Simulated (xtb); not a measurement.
# CH8O2Si2 (SMILES CO[SiH2]O[SiH3]) at GFN-FF

Aim: the energy change on altering one bond length of CH8O2Si2 at GFN-FF, from 2 runs. 

The results are computed with xtb 6.7.1.

13 further runs of the same task are left out: 13 set aside as unsound or not needed.

## (1) The structure to begin with

CH8O2Si2: 13 atoms, total charge 0, spin state singlet. As SMILES, `CO[SiH2]O[SiH3]`. The coordinates come from a PBE0-D4/def2-TZVP relaxation. This is one conformer, not always the lowest.

Bond lengths: C1–O2 1.410 Å, O2–Si3 1.632 Å, Si3–O4 1.632 Å, O4–Si5 1.637 Å, C1–H6 1.091 Å, C1–H7 1.096 Å, C1–H8 1.095 Å, Si3–H9 1.479 Å, Si3–H10 1.484 Å, Si5–H11 1.483 Å, Si5–H12 1.487 Å, Si5–H13 1.486 Å. Some angles: C1–O2–Si3 123.9°, O2–Si3–O4 112.2°, Si3–O4–Si5 144.4°, O2–C1–H6 108.4°, O2–C1–H7 111.7°, O2–C1–H8 111.0°, O2–Si3–H9 105.4°, O2–Si3–H10 110.1°, O4–Si3–H9 110.2°, O4–Si3–H10 106.0°.

## (2) Energy and gradient at GFN-FF

.CHRG reads:

```
0
```

.UHF reads:

```
0
```

input.xyz reads:

```xyz
13
start
C     -1.23750000    -0.62090000     1.68980000
O     -0.20270000    -1.23510000     0.95460000
Si     1.15840000    -0.46710000     0.48280000
O      0.85810000     0.69580000    -0.62240000
Si     0.20060000     0.99740000    -2.09050000
H     -1.86120000    -1.40340000     2.12480000
H     -0.84300000     0.00110000     2.50190000
H     -1.86150000     0.00400000     1.04290000
H      2.01960000    -1.51720000    -0.10250000
H      1.78530000     0.21870000     1.63980000
H      0.72860000     2.29390000    -2.57980000
H      0.55470000    -0.08020000    -3.05140000
H     -1.27890000     1.07810000    -1.97530000
```

The run is started by

```bash
xtb input.xyz --gff --grad --parallel 1 | tee xtb.out
```

The log of the run, cut to the lines that bear on the results:

```text
* xtb version 6.7.1
[...]
         ::                     SUMMARY                     ::
         :::::::::::::::::::::::::::::::::::::::::::::::::::::
         :: total energy              -1.482100440773 Eh    ::
         :: gradient norm              0.044488356972 Eh/a0 ::
         ::.................................................::
         :: bond energy               -1.470301926053 Eh    ::
         :: angle energy               0.037274349678 Eh    ::
         :: torsion energy            -0.000461101700 Eh    ::
         :: repulsion energy           0.070394358109 Eh    ::
         :: electrostat energy        -0.112599963096 Eh    ::
         :: dispersion energy         -0.006085748098 Eh    ::
         :: HB energy                  0.000000000000 Eh    ::
         :: XB energy                  0.000000000000 Eh    ::
         :: bonded atm energy         -0.000320409614 Eh    ::
         :: external energy            0.000000000000 Eh    ::
         :: add. restraining           0.000000000000 Eh    ::
         :: total charge               0.000000000000 e     ::
[...]
molecular dipole:
                 x           y           z       tot (Debye)
 q only:       -0.102       0.299      -0.188       0.935
           -------------------------------------------------
          | TOTAL ENERGY               -1.482100440773 Eh   |
          | GRADIENT NORM               0.044488356972 Eh/α |
           -------------------------------------------------
########################################################################
[WARNING] Runtime exception occurred
-1- gfnff_setup: Could not read topology file.
########################################################################
[...]
```

Standard error:

```text
normal termination of xtb
```

It took 0.058 s on 1 thread of AMD EPYC, shared host.

## (3) The distorted shape

coord reads:

```
$coord
     -2.152188296349     -1.258810822301      3.609346662417  c
     -0.196699702586     -2.419480608047      2.220020015592  o
      2.375406525642     -0.968170944334      1.328447229994  si
      1.807921770417      1.229391565993     -0.760078082942  o
      0.379079060600      1.884812836702     -3.950472463530  si
     -3.330810480278     -2.737521514821      4.431377526629  h
     -1.406691340184     -0.083401172784      5.143993248226  h
     -3.331377398115     -0.077920967023      2.386882832397  h
      4.002838664170     -2.952572347804      0.222390529250  h
      3.560075833170      0.327803231934      3.514860356186  h
      1.376854454402      4.334842757279     -4.875115456310  h
      1.048231081330     -0.151556035195     -5.766310296683  h
     -2.416770740784      2.037313734959     -3.732776013973  h
$end
```

The run is started by

```bash
xtb coord --grad --gff > run.log
```

The log of the run, cut to the lines that bear on the results:

```text
* xtb version 6.7.1
[...]
         ::                     SUMMARY                     ::
         :::::::::::::::::::::::::::::::::::::::::::::::::::::
         :: total energy              -1.469141624933 Eh    ::
         :: gradient norm              0.096195528724 Eh/a0 ::
         ::.................................................::
         :: bond energy               -1.448856926891 Eh    ::
         :: angle energy               0.034656827024 Eh    ::
         :: torsion energy            -0.000443649855 Eh    ::
         :: repulsion energy           0.061779914958 Eh    ::
         :: electrostat energy        -0.109985038958 Eh    ::
         :: dispersion energy         -0.005964287083 Eh    ::
         :: HB energy                  0.000000000000 Eh    ::
         :: XB energy                  0.000000000000 Eh    ::
         :: bonded atm energy         -0.000328464128 Eh    ::
         :: external energy            0.000000000000 Eh    ::
         :: add. restraining           0.000000000000 Eh    ::
         :: total charge               0.000000000000 e     ::
[...]
molecular dipole:
                 x           y           z       tot (Debye)
 q only:       -0.127       0.273      -0.175       0.884
           -------------------------------------------------
          | TOTAL ENERGY               -1.469141624933 Eh   |
          | GRADIENT NORM               0.096195528724 Eh/α |
           -------------------------------------------------
########################################################################
[WARNING] Runtime exception occurred
-1- gfnff_setup: Could not read topology file.
########################################################################
[...]
```

Standard error:

```text
normal termination of xtb
```

Wall time 0.053 s (1 thread of AMD EPYC, shared host).

## (4) Outcome

Level: GFN-FF.

| quantity | value |
| --- | --- |
| first shape: steric energy (arbitrary zero) | -1.48210 Eh |
| first shape: dipole moment (from atomic charges) | 0.94 D |
| first shape: dispersion energy | -15.98 kJ/mol |
| first shape: largest force on an atom | 1.285 eV/Å |
| distorted shape: steric energy (arbitrary zero) | -1.46914 Eh |
| distorted shape: dipole moment (from atomic charges) | 0.88 D |
| distorted shape: dispersion energy | -15.66 kJ/mol |
| distorted shape: largest force on an atom | 3.607 eV/Å |
| energy change with the O4–Si5 bond stretched from 1.637 to 1.882 Å | 0.353 eV |

What this shows: With the O4–Si5 bond stretched from 1.637 to 1.882 Å the energy rises by 0.35 eV (8.1 kcal/mol). The first shape isn't relaxed at this level, so the change isn't measured from a minimum. The largest force (first shape) is 1.28 eV/Å: the shape isn't a stationary point for this species at this level.
